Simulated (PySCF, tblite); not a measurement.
# C4H11F3GeSi: geometry, infrared bands and NMR shifts

Aim: predict the infrared bands and NMR shifts of C4H11F3GeSi (`C[C@H]([GeH3])[SiH2]CC(F)(F)F`).

Programs: tblite 0.8.0 and PySCF 2.14.0, with density-fitted response routines of our own. Each step states its level of theory. These are calculated values for one molecule in the gas phase, unless marked as measured. Atoms are numbered from 0 throughout.

### 1 The starting structure

20 atoms, charge 0, multiplicity 1; geometry from: force field or distance geometry start.

Bonds of the start (Å): C0–C1 1.51, C1–Ge2 1.92, C1–Si3 1.83, Si3–C4 1.86, C4–C5 1.52, C5–F6 1.40, C5–F7 1.38, C5–F8 1.39, C0–H9 1.11, C0–H10 1.12, C0–H11 1.10, C1–H12 1.10, Ge2–H13 1.57, Ge2–H14 1.52, Ge2–H15 1.56, Si3–H16 1.46, Si3–H17 1.48, C4–H18 1.12, C4–H19 1.10.

### 2 Relaxing the molecule with GFN2-xTB

The job: settings as JSON, then the geometry in Å.

```
{"job": {"kind": "relax", "xc": "GFN2-xTB", "basis": "xTB"}, "charge": 0, "multiplicity": 1}
C     -1.897900     1.667900    -0.195300
C     -1.191600     0.475400    -0.782900
Ge    -2.012700    -1.123900    -0.119300
Si     0.607000     0.639400    -0.468600
C      1.434000    -0.863200     0.242300
C      2.924700    -0.665200     0.038500
F      3.106800    -0.539100    -1.346900
F      3.421400     0.486200     0.618100
F      3.656100    -1.779600     0.427200
H     -2.524300     1.383500     0.680800
H     -2.595000     2.054700    -0.978600
H     -1.208900     2.479300     0.072600
H     -1.357700     0.515500    -1.872400
H     -3.303100    -0.687700     0.653300
H     -1.134800    -1.995400     0.764300
H     -2.543800    -1.931000    -1.338200
H      0.874700     1.782500     0.391100
H      1.267800     0.896700    -1.766300
H      1.295000    -0.970400     1.343400
H      1.177300    -1.815000    -0.250100
```

The run is started by

```
OMP_NUM_THREADS=1 python probes_run.py task.json out
```

This one command runs all jobs of the session in turn.

**Question.** This job is followed by: GFN2-xTB harmonic vibrations, gas phase; GIAO PBE0/pcSseg-1 NMR shielding, non-relativistic, gas phase. Predict these results of the whole session: strongest single infrared mode (GFN2-xTB); zero-point energy (GFN2-xTB); 13C shifts against TMS (PBE0/pcSseg-1); 1H shifts against TMS (PBE0/pcSseg-1, means over atoms taken as alike); 73Ge shifts against GeMe4 (PBE0/pcSseg-1); 29Si shifts against TMS (PBE0/pcSseg-1); 19F shifts against CFCl3 (PBE0/pcSseg-1, means over atoms taken as alike).

The runs gave:

```
                                                                 quantity                                         value
                                strongest single infrared mode (GFN2-xTB)                         2045 cm⁻¹, 459 km/mol
                                             zero-point energy (GFN2-xTB)                                 84.0 kcal/mol
                                   13C shifts against TMS (PBE0/pcSseg-1)                    136.7, 22.7, 16.2, 2.3 ppm
   1H shifts against TMS (PBE0/pcSseg-1, means over atoms taken as alike)  4.55, 4.25, 3.55, 1.76, 1.49, 1.38, 0.50 ppm
                                73Ge shifts against GeMe4 (PBE0/pcSseg-1)                                      -215 ppm
                                  29Si shifts against TMS (PBE0/pcSseg-1)                                     -32.6 ppm
19F shifts against CFCl3 (PBE0/pcSseg-1, means over atoms taken as alike)                                     -72.4 ppm
```

**Reading.** The optimisation took 180 steps and gained 0.926 eV; among the close pairs (by a distance rule), C1–Ge2 changed most, from 1.916 to 1.983 Å. No mode is imaginary among the 54: a minimum at this level. The strongest single mode, at 2045 cm⁻¹, moves mainly H13 and H15. GFN2-xTB is a fitted tight-binding method: band positions and strengths are rough. Its intensities can rank the bands wrongly. At PBE0/pcSseg-1: The widest tensor belongs to Ge2: span 252 ppm, with a paramagnetic part of -1212 ppm. Spin-orbit coupling is left out, which matters for shieldings and couplings at and beside the heavy atoms.

Wall times with 20 atoms in the input: PBE0/pcSseg-1 NMR shielding in PySCF, 67 s, on one thread of Arm Neoverse V1. The hosts were shared with other jobs.
